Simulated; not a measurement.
# HfBr5: what a guessed cell relaxes into, part 3 of 3

Where does this trial cell of HfBr5 go when cell and atoms are let free?

DFT PBE, scalar-relativistic, plane waves, PAW. Earlier steps stand in the parts before.

## (4) Final relaxation

The end of the coarse run is made exact in the group found at a tolerance of 0.06 Å and reduced to its primitive cell.

Contents of input.yaml:

```yaml
crystal:
  lattice:
    - [0.0, 4.2669986501, 4.2669986501]
    - [4.2669986501, 0.0, 4.2669986501]
    - [4.2669986501, 4.2669986501, 0.0]
  atoms:
    - { symbol: Hf, position: [0.0, 0.0, 0.0] }
    - { symbol: Br, position: [0.6253010436, 0.6253010436, 0.6253010436] }
    - { symbol: Br, position: [0.1240968691, 0.6253010436, 0.6253010436] }
    - { symbol: Br, position: [0.6253010436, 0.6253010436, 0.1240968691] }
    - { symbol: Br, position: [0.6253010436, 0.1240968691, 0.6253010436] }
    - { symbol: Br, position: [0.25, 0.25, 0.25] }
basis:
  ecutwfc: 420
kpoints:
  mp_grid: { grid: [8, 8, 8] }
hamiltonian:
  xc: pbe
scf:
  occupations: { method: gaussian, width: 0.1 }
output:
  forces: true
  stress: true
  eigenvalues: true
  write_density: true
  write_potential: true
  elf: true
  volumetric_format: npy
relax:
  adjacent_minimum: "off"
  f_tol: 0.01
  max_steps: 80
  cell: { stress_tol: 0.05 }
```

Command:

```console
dft run input.yaml --threads 1 --pin off --max-ram 2560MiB --backend cpu --events-out ev --progress --plain --runs-dir out
```

The program printed:

```text
Warning: RAYON_NUM_THREADS=1 ignored (pool sized by the plan → 1); use --threads N
Engine: dft, x86_64-unknown-linux-gnu
Pseudopotentials: kind: paw
Pseudopotential: Hf, paw, valence charge 26, recommended cutoff 420 eV (normal), Hf.paw
Pseudopotential: Br, paw, valence charge 7, recommended cutoff 420 eV (normal), Br.paw
Functional definition: PBE
  parameter kappa = 0.804
  parameter beta = 0.06672455060314922
  exchange = pbe_x(kappa = kappa, mu = beta*pi^2/3)
  correlation = pbe_c(beta = beta)
Crystal: 6 atoms, lattice volume = 155.381 Å³
Basis set: ecut = 420 eV, 3071 PW (Γ), exchange–correlation on 90×90×90 points (8 copies of the dense FFT grid, shifted against one another)
Bands: 37, of which v1, the nominal top of the filled ones, is band 31 counted from 1 (30 counted from 0)
Symmetry: 24 space group operations
Space group: F-43m (ITA 216), of the structure as read, at distance tolerance 5.4e-5 Å
k-points: 29 of 512 (time reversal used)
Non-local potential: Hf, projectors of the file, l = 0: 3, l = 1: 2, l = 2: 2, l = 3: 3
Non-local potential: Br, projectors of the file, l = 0: 2, l = 1: 2, l = 2: 2
PAW form: soft (Blöchl's): semilocal exchange-correlation on the pseudo side does not see the compensation charge
PAW one-centre angular grid: Hf, 590 points (default); XC on 64 Gauss nodes
PAW one-centre angular grid: Br, 110 points (default); XC on 64 Gauss nodes
Initial density: superposition of atomic densities (neutral atoms: chi_scale 0, normalization atom), corrected by the library's trained network
Initial wavefunctions: pseudopotential atomic-orbital guess
Functional: x = pbe(κ = 0.804, μ = 0.2195149727645171), c = pbe(β = 0.06672455060314922)
SCF iter   1: F=—  HF=-29634.095410 eV  |F-HF|=—  |Δ(HF+E_count)|=         —  Δρ=7.82e-3  dr2=2.90e-1  ethr=1.77e-3  ⟨swp⟩=9.2  Hψ=4447  notcnv=0
preconditioner: auto → Kerker (q_TF=auto, 2.335 Å⁻¹)  [metal: Δε(μ)=0.012 eV  Ē_g=9.049 eV  σ=0.100 eV  W_gap=0.06  n_scr=26 (ndim 8)  ℏωp=21.7 eV  f_vac=0.000  D(μ)=6.64/eV (n_scr^D=58)]
SCF iter   2: F=—  HF=-29634.075189 eV  |F-HF|=—  |Δ(HF+E_count)|=   2.02e-2  Δρ=4.18e-3  dr2=8.29e-2  ethr=4.75e-4  ⟨swp⟩=1.1  Hψ=1309  notcnv=0
SCF iter   3: F=—  HF=-29634.068322 eV  |F-HF|=—  |Δ(HF+E_count)|=   6.87e-3  Δρ=1.17e-3  dr2=1.74e-3  ethr=1.36e-4  ⟨swp⟩=2.0  Hψ=1558  notcnv=0
SCF iter   4: F=—  HF=-29634.066350 eV  |F-HF|=—  |Δ(HF+E_count)|=   1.97e-3  Δρ=9.27e-4  dr2=1.89e-3  ethr=2.85e-6  ⟨swp⟩=2.1  Hψ=1966  notcnv=0
SCF iter   5: F=—  HF=-29634.066598 eV  |F-HF|=—  |Δ(HF+E_count)|=   2.47e-4  Δρ=5.54e-4  dr2=1.41e-3  ethr=2.85e-6  ⟨swp⟩=2.2  Hψ=1863  notcnv=0
SCF iter   6: F=—  HF=-29634.066340 eV  |F-HF|=—  |Δ(HF+E_count)|=   2.57e-4  Δρ=1.43e-4  dr2=9.93e-5  ethr=2.31e-6  ⟨swp⟩=2.0  Hψ=1485  notcnv=0
SCF iter   7: F=—  HF=-29634.066399 eV  |F-HF|=—  |Δ(HF+E_count)|=   5.87e-5  Δρ=2.19e-5  dr2=8.87e-7  ethr=1.63e-7  ⟨swp⟩=2.8  Hψ=2061  notcnv=0
SCF iter   8: F=—  HF=-29634.066399 eV  |F-HF|=—  |Δ(HF+E_count)|=   6.64e-9  Δρ=1.05e-5  dr2=5.30e-7  ethr=1.45e-9  ⟨swp⟩=2.0  Hψ=1778  notcnv=0
SCF iter   9: F=-29634.066399 eV  HF=-29634.066399 eV  |F-HF|=7.58e-9  |Δ(HF+E_count)|=   1.33e-8  Δρ=2.00e-6  dr2=8.69e-9  ethr=1.64e-10  ⟨swp⟩=10.7  Hψ=8116  notcnv=0
SCF 1 converged in 9 iterations: F = -29634.066399 eV  dr2 = 8.69e-9
relax step   1: F+E_penalty+E_count = -29634.06639903 eV  Δ(F+E_penalty+E_count) = +0.000e0 eV  max|allowed force component| = 5.827e-3 eV/Å  Δτ_max = 0.0000 Å  P = +0.081 GPa  Ω = 155.381 Å³  (9 SCF iters, dr2 threshold 1.00e-7 eV, accepted)
Crystal: 6 atoms, lattice volume = 155.687 Å³
Initial density: handed on by an earlier stage of this run
Initial wavefunctions: those handed on with the density
iter 1 solved again at ethr=3.16e-6 eV; its pass at ethr=3.10e-3 eV (dr2=1.93e-3 eV) is discarded
SCF iter   1: F=—  HF=-29634.066506 eV  |F-HF|=—  |Δ(HF+E_count)|=         —  Δρ=5.53e-4  dr2=1.90e-3  ethr=3.16e-6  ⟨swp⟩=2.0  Hψ=4373  notcnv=0
preconditioner: auto → Kerker (q_TF=auto, 2.334 Å⁻¹)  [metal: Δε(μ)=0.009 eV  Ē_g=9.006 eV  σ=0.100 eV  W_gap=0.05  n_scr=26 (ndim 8)  ℏωp=21.7 eV  f_vac=0.000  D(μ)=6.91/eV (n_scr^D=58)]
SCF iter   2: F=—  HF=-29634.066416 eV  |F-HF|=—  |Δ(HF+E_count)|=   8.95e-5  Δρ=2.68e-4  dr2=4.46e-4  ethr=3.12e-6  ⟨swp⟩=1.0  Hψ=1073  notcnv=0
SCF iter   3: F=—  HF=-29634.066390 eV  |F-HF|=—  |Δ(HF+E_count)|=   2.60e-5  Δρ=1.15e-4  dr2=7.26e-5  ethr=7.32e-7  ⟨swp⟩=2.0  Hψ=1277  notcnv=0
SCF iter   4: F=—  HF=-29634.066372 eV  |F-HF|=—  |Δ(HF+E_count)|=   1.84e-5  Δρ=3.94e-5  dr2=2.58e-6  ethr=1.19e-7  ⟨swp⟩=2.0  Hψ=1277  notcnv=0
SCF iter   5: F=—  HF=-29634.066450 eV  |F-HF|=—  |Δ(HF+E_count)|=   7.80e-5  Δρ=2.84e-5  dr2=8.15e-7  ethr=4.22e-9  ⟨swp⟩=2.0  Hψ=1982  notcnv=0
SCF iter   6: F=—  HF=-29634.066449 eV  |F-HF|=—  |Δ(HF+E_count)|=   1.03e-6  Δρ=1.12e-5  dr2=1.33e-7  ethr=1.34e-9  ⟨swp⟩=2.0  Hψ=1610  notcnv=0
SCF iter   7: F=—  HF=-29634.066448 eV  |F-HF|=—  |Δ(HF+E_count)|=   2.03e-7  Δρ=1.39e-6  dr2=5.07e-9  ethr=2.69e-11  ⟨swp⟩=7.0  Hψ=8148  notcnv=0
SCF iter   8: F=-29634.066448 eV  HF=-29634.066448 eV  |F-HF|=8.08e-10  |Δ(HF+E_count)|=   6.32e-9  Δρ=4.81e-7  dr2=8.62e-10  ethr=8.32e-12  ⟨swp⟩=8.1  Hψ=6845  notcnv=0
SCF 2 converged in 8 iterations: F = -29634.066448 eV  dr2 = 8.62e-10
relax step   2: F+E_penalty+E_count = -29634.06644847 eV  Δ(F+E_penalty+E_count) = -4.943e-5 eV  max|allowed force component| = 5.250e-3 eV/Å  Δτ_max = 0.0012 Å  P = -0.001 GPa  Ω = 155.687 Å³  energy of the carried Pulay correction = -2.886e-5 eV  (8 SCF iters, dr2 threshold 1.64e-8 eV, accepted)
Initial wavefunctions: pseudopotential atomic-orbital guess (no wavefunctions were taken with the density)
iter 1 solved again at ethr=5.78e-8 eV; its pass at ethr=3.10e-3 eV (dr2=3.53e-5 eV) is discarded
SCF iter   1: F=—  HF=-29634.066397 eV  |F-HF|=—  |Δ(HF+E_count)|=         —  Δρ=1.92e-6  dr2=3.64e-9  ethr=5.78e-8  ⟨swp⟩=5.2  Hψ=8757  notcnv=0
eigensolver tolerance schedule: the retry pair's looser diagonalisation over-reported the residual by 9696.40 of it (diagonalisation noise at 0.22 of the residual, at the tolerance the schedule requests for it); recorded, not acted on — ethr = c·dr2/N_el stays at c = 1.0e-1
preconditioner: auto → Kerker (q_TF=auto, 2.334 Å⁻¹)  [metal: Δε(μ)=0.011 eV  Ē_g=9.003 eV  σ=0.100 eV  W_gap=0.06  n_scr=26 (ndim 8)  ℏωp=21.7 eV  f_vac=0.000  D(μ)=6.96/eV (n_scr^D=58)]
SCF iter   2: F=—  HF=-29634.066482 eV  |F-HF|=—  |Δ(HF+E_count)|=   8.48e-5  Δρ=1.35e-6  dr2=2.52e-9  ethr=5.96e-12  ⟨swp⟩=3.9  Hψ=3202  notcnv=0
SCF iter   3: F=—  HF=-29634.066482 eV  |F-HF|=—  |Δ(HF+E_count)|=   1.84e-9  Δρ=7.66e-7  dr2=4.18e-10  ethr=4.14e-12  ⟨swp⟩=2.0  Hψ=1467  notcnv=0
SCF iter   4: F=—  HF=-29634.066482 eV  |F-HF|=—  |Δ(HF+E_count)|=  2.98e-10  Δρ=2.13e-7  dr2=7.79e-11  ethr=1.00e-12  ⟨swp⟩=2.3  Hψ=1935  notcnv=0
iter 5 did not close the SCF: its close was put off for the readings that it lacked (scf_convergence_deferred on its scf_iter line)
SCF iter   5: F=-29634.066482 eV  HF=-29634.066482 eV  |F-HF|=2.18e-11  |Δ(HF+E_count)|=  2.18e-11  Δρ=5.75e-8  dr2=1.08e-11  ethr=1.00e-12  ⟨swp⟩=1.0  Hψ=1073  notcnv=0
SCF iter   6: F=-29634.066482 eV  HF=-29634.066482 eV  |F-HF|=3.64e-12  |Δ(HF+E_count)|=  1.09e-11  Δρ=1.76e-8  dr2=7.62e-13  ethr=1.00e-12  ⟨swp⟩=5.0  Hψ=5138  notcnv=0
SCF 3 converged in 6 iterations: F = -29634.066482 eV  dr2 = 7.62e-13
relax step   3: F+E_penalty+E_count = -29634.06648226 eV  Δ(F+E_penalty+E_count) = -3.379e-5 eV  max|allowed force component| = 5.250e-3 eV/Å  Δτ_max = 0.0000 Å  P = -0.002 GPa  Ω = 155.687 Å³  stress off target by 1.58e-3 GPa  SCF on the basis re-selected at this cell (its energy is not comparable with the rows above)  (6 SCF iters)
basis re-selected at this cell: Δ(F+E_penalty+E_count) = -3.379e-5 eV, ΔP = -0.000 GPa vs the last step (what re-selecting the basis moved, of the pressure what is left beyond the Pulay correction that the steps carried, after the strain that the cell walked since its last selection, with what the two solves' SCF thresholds leave and, on support functions, any second-order correction that the steps lacked; it is no measure of the basis error at this ecutwfc). This SCF's stress stands 1.58e-3 GPa from its target on what of the cell is left free (relax.cell.stress_tol is 5.00e-2 GPa) and its largest allowed force component is 5.25e-3 eV/Å (relax.f_tol is 1.00e-2 eV/Å): within both
SCF converged after 6 iterations
Free energy (F): -29634.066482 eV
Harris-Foulkes:  -29634.066482 eV  (|F-HF|=3.64e-12)
Internal energy: -29634.031675 eV  (E = F + TS)
E sigma→0 (E₀):  -29634.049079 eV
Entropy (-TS):   -0.034807 eV (-5.801 meV/atom)
Fermi energy:    7.645516 eV
--- Per-component energies (eV) ---
  E_band       = -313.483272
  E_kinetic    = 1075.248044
  E_local      = -8206.294866  (includes V_loc(G=0)·N_el)
  E_nonlocal   = -894.424865
  E_hartree    = 3553.096267
  E_xc         = -1611.500050
  E_vxc        = -770.393324  (∫ρ·V_xc dr)
  E_paw        = -18156.665594  (= ΣΔE_a)
  E_vpaw       = 1376.189145  (= ΣTr[D̂ρ^β])
  E_aug_tail   = -0.000002  (compensation charges beyond the density's cutoff)
  E_ewald      = -5393.490609
  E_smearing   = -0.034807  (= −TS)
  E_closure    = 0.000000  (closes the sum)
  Σ components = -29634.066482   (vs F -29634.066482, Δ=0.00e0)
--- Forces (eV/Å), atoms counted from 1 ---
  atom   1  Hf     0.00000000    -0.00000000    -0.00000000
  atom   2  Br    -0.00525036    -0.00525036    -0.00525036
  atom   3  Br    -0.00525036     0.00525036     0.00525036
  atom   4  Br     0.00525036     0.00525036    -0.00525036
  atom   5  Br     0.00525036    -0.00525036     0.00525036
  atom   6  Br     0.00000000    -0.00000000    -0.00000000
  max |Σ_I F_I| component: 7.98e-17 eV/Å
--- Stress (GPa, compression-positive) ---
       -0.001576       0.000000       0.000000
        0.000000      -0.001576      -0.000000
        0.000000      -0.000000      -0.001576
  P = ⅓ Tr σ = -0.0016 GPa (-0.016 kbar)
--- Band table (eV; the first three rows and the last of 29) ---
  k-point 0: bands = ["-57.7090", "-26.1645", "-26.1645", "-26.1645", "-8.8062", "-7.7130", "-7.7029", "-7.7029", "-7.7029", "-7.6966", "-7.6966", "-7.6966", "-6.6980", "-6.6980", "-6.6980", "-6.6412", "0.9982", "2.3962", "2.3962", "2.3962", "3.4448", "3.4448", "5.2090", "5.2090", "5.2090", "6.6359", "7.0933", "7.0933", "7.0933", "8.0553", "8.0553", "8.0553", "8.2634", "8.2634", "8.2634", "8.4672", "8.4672"]
  k-point 1: bands = ["-57.7090", "-26.1645", "-26.1645", "-26.1645", "-8.7571", "-7.7130", "-7.7030", "-7.7030", "-7.7029", "-7.6967", "-7.6964", "-7.6964", "-6.7983", "-6.7015", "-6.7015", "-6.6363", "1.1397", "2.4584", "2.4584", "2.4615", "3.4496", "3.4496", "5.0075", "5.2805", "5.2805", "6.8430", "6.8430", "6.8585", "7.0972", "7.8610", "7.9933", "7.9933", "8.2530", "8.2712", "8.2712", "8.5194", "8.5194"]
  k-point 2: bands = ["-57.7090", "-26.1646", "-26.1645", "-26.1645", "-8.6189", "-7.7128", "-7.7032", "-7.7032", "-7.7029", "-7.6969", "-7.6961", "-7.6961", "-7.0421", "-6.7100", "-6.7100", "-6.6376", "1.4570", "2.5962", "2.5962", "2.6707", "3.5291", "3.5291", "4.8490", "5.3866", "5.3866", "6.3482", "6.3482", "6.4945", "7.1066", "7.8076", "7.8076", "7.8316", "8.3044", "8.3044", "8.3054", "8.5868", "8.5868"]
  k-point 28: bands = ["-57.7090", "-26.1646", "-26.1646", "-26.1645", "-7.9108", "-7.8236", "-7.7125", "-7.7035", "-7.7035", "-7.7030", "-7.6957", "-7.6952", "-7.6942", "-6.9613", "-6.7533", "-6.5521", "2.3432", "2.7329", "2.8901", "3.6471", "4.1761", "4.2475", "4.2815", "4.3601", "5.2952", "5.9984", "6.0352", "6.1664", "6.3420", "6.9884", "7.1157", "7.9152", "8.0303", "8.1991", "8.2504", "8.3164", "8.6512"]
--- Relaxed structure (2 steps of the walk, 2 accepted, 1 SCFs on fresh bases) ---
  F+E_penalty+E_count = -29634.06648226 eV   max|allowed force component| = 5.250e-3 eV/Å   (the final SCF, on the basis selected at the relaxed cell)
  cell:  # Å, volume = 155.6872 Å³
    - [1.9840104853087206e-33, 4.269800729098564, 4.269800729098564]
    - [4.269800729098564, -1.4267041692107651e-33, 4.269800729098564]
    - [4.269800729098564, 4.269800729098564, -1.888472259691928e-33]
  atoms:
    - { symbol: Hf, position: [2.5457432906450883e-17, 2.544472840076209e-17, 2.544049356553249e-17] }
    - { symbol: Br, position: [0.6253853697471526, 0.6253853697471526, 0.6253853697471526] }
    - { symbol: Br, position: [0.12384389075854241, 0.6253853697471526, 0.6253853697471528] }
    - { symbol: Br, position: [0.6253853697471526, 0.6253853697471526, 0.12384389075854241] }
    - { symbol: Br, position: [0.6253853697471526, 0.12384389075854241, 0.6253853697471528] }
    - { symbol: Br, position: [0.25, 0.25, 0.25] }
```

Wall time 1.7 min (1 thread of Intel Xeon at 2.50GHz (Skylake/Cascade Lake), shared host); peak memory 0.49 GiB.

Relaxation path:

| step | energy from step 1 (eV/cell) | largest force component (eV/Å) | pressure (GPa) | volume (Å³) |
| --- | --- | --- | --- | --- |
| 1 | 0.0000 | 0.0058 | 0.08 | 155.38 |
| 2 | 0.0000 | 0.0053 | 0.00 | 155.69 |
| 3 | -0.0001 | 0.0053 | 0.00 | 155.69 |

Step 1 is the start. Step 3 repeats the geometry before it on a plane-wave basis chosen anew for that cell, so its energy need not be comparable with the rows above.

Lengths and angles in the start's conventional setting:

|  | before | after | change |
| --- | --- | --- | --- |
| a (Å) | 8.534 | 8.540 | +0.1 % |
| b (Å) | 8.534 | 8.540 | +0.1 % |
| c (Å) | 8.534 | 8.540 | +0.1 % |
| volume (Å³/atom) | 25.90 | 25.95 | +0.2 % |
| shortest distance (Å) | 3.010 | 3.010 | 0.0 % |
| space group (0.01 Å) | F-43m | F-43m | same |

The run keeps the 24 symmetry operations of the start, so it could not have lowered the symmetry.

The maps below are laid out on this run's own conventional cell (a, b, c = 8.540, 8.540, 8.540 Å).

Density in a lattice plane of the grid's cell (edges 8.54 and 8.54 Å, at 0.125 of the third edge), which holds Br.

Ten even steps from '0' (0.05 e/Å³) to '9' (1.13 e/Å³):
```
210000000000159995200001
000000000000397379310000
000001100000387379310000
000012221000159995200000
000013431000013331113331
100012221000000000259995
300000110000000001397378
300000000000000001397379
100000000001210000259995
112321000002420000012321
159995200001210000000000
397379310000000000000000
387379310000000001100000
159995200000000012221000
013331113331000013431000
000000259995100012221000
000001397378300000110000
000001397379300000000000
210000259995100000000001
420000012321112321000002
```
Columns run along the first of these edges and rows up along the second, over one cell in 24 and 20 even steps from the bottom left corner. Atoms in the plane (fractional): Br at (0.13, 0.37), Br at (0.63, 0.87), Br at (0.37, 0.13), Br at (0.87, 0.63).

ELF in the same plane.

Ten even steps from ' ' (0.01) to '@' (0.86):
```
::..            ..::....++@@@@%%@@@@%%==..    ..
      ..::::..        ::%%@@--  ::@@@@++..      
    ..--**##**==::    --%%@@::  ::@@@@--    ....
..  ..++##%%%%%%++::  ..##@@@@%%@@@@++..::--==--
--    ==##@@@@@@##==    --%%@@@@%%==..==%%@@@@%%
##..  ::++%%%%%%##++..  ..--==--::..++@@@@%%@@@@
%%--    ::==**##**--..    ....    --@@@@::  ::@@
%%::        ..::::..            ..++@@@@::  --@@
++....::..            ..::..    ..==%%@@@@%%@@@@
..==%%@@%%##--....  ..::--::..  ....--##%%@@%%==
++@@@@%%@@@@%%==..    ..::..            ..::....
%%@@--  ::@@@@++..            ..::::..        ::
%%@@::  ::@@@@--    ....    ..--**##**==::    --
##@@@@%%@@@@++..::--==--..  ..++##%%%%%%++::  ..
--%%@@@@%%==..==%%@@@@%%--    ==##@@@@@@##==    
..--==--::..++@@@@%%@@@@##..  ::++%%%%%%##++..  
  ....    --@@@@::  ::@@%%--    ::==**##**--..  
        ..++@@@@::  --@@%%::        ..::::..    
::..    ..==%%@@@@%%@@@@++....::..            ..
--::..  ....--##%%@@%%==..==%%@@%%##--....  ..::
```
Columns run along the first of these edges and rows up along the second, over one cell in 24 and 20 even steps from the bottom left corner. Atoms in the plane (fractional): Br at (0.13, 0.37), Br at (0.63, 0.87), Br at (0.37, 0.13), Br at (0.87, 0.63).

Both are smooth fields of the valence electrons: close to the nuclei they are not physical.

Outside the cores ELF peaks at 0.89 in the shell around Br, 0.9 Å from Br.

## (5) What came out

This closing draws on all 3 parts. Changes of volume or cell count from the first structure of part 1.

| quantity | value |
| --- | --- |
| symmetry at the end (tolerance 0.05 Å) | space group F-43m (No. 216) |
| conventional cell | a = 8.540 Å, b = 8.540 Å, c = 8.540 Å, α = 90.00°, β = 90.00°, γ = 90.00° |
| volume | 25.95 Å³/atom |
| energy over the elements | +0.54 eV/atom |
| gap on the mesh | none (metal) |

In words: The space group F-43m (No. 216) is kept, and the volume per atom shrinks by 15.8 % from the first guess. The formation energy is positive, so the separate elements lie lower. No finished test with a distortion of lower symmetry is shown, so the end may be a saddle point. The runs treat Hf without spin-orbit coupling. The final runs have no spin polarisation, so a magnetic state may lie lower.
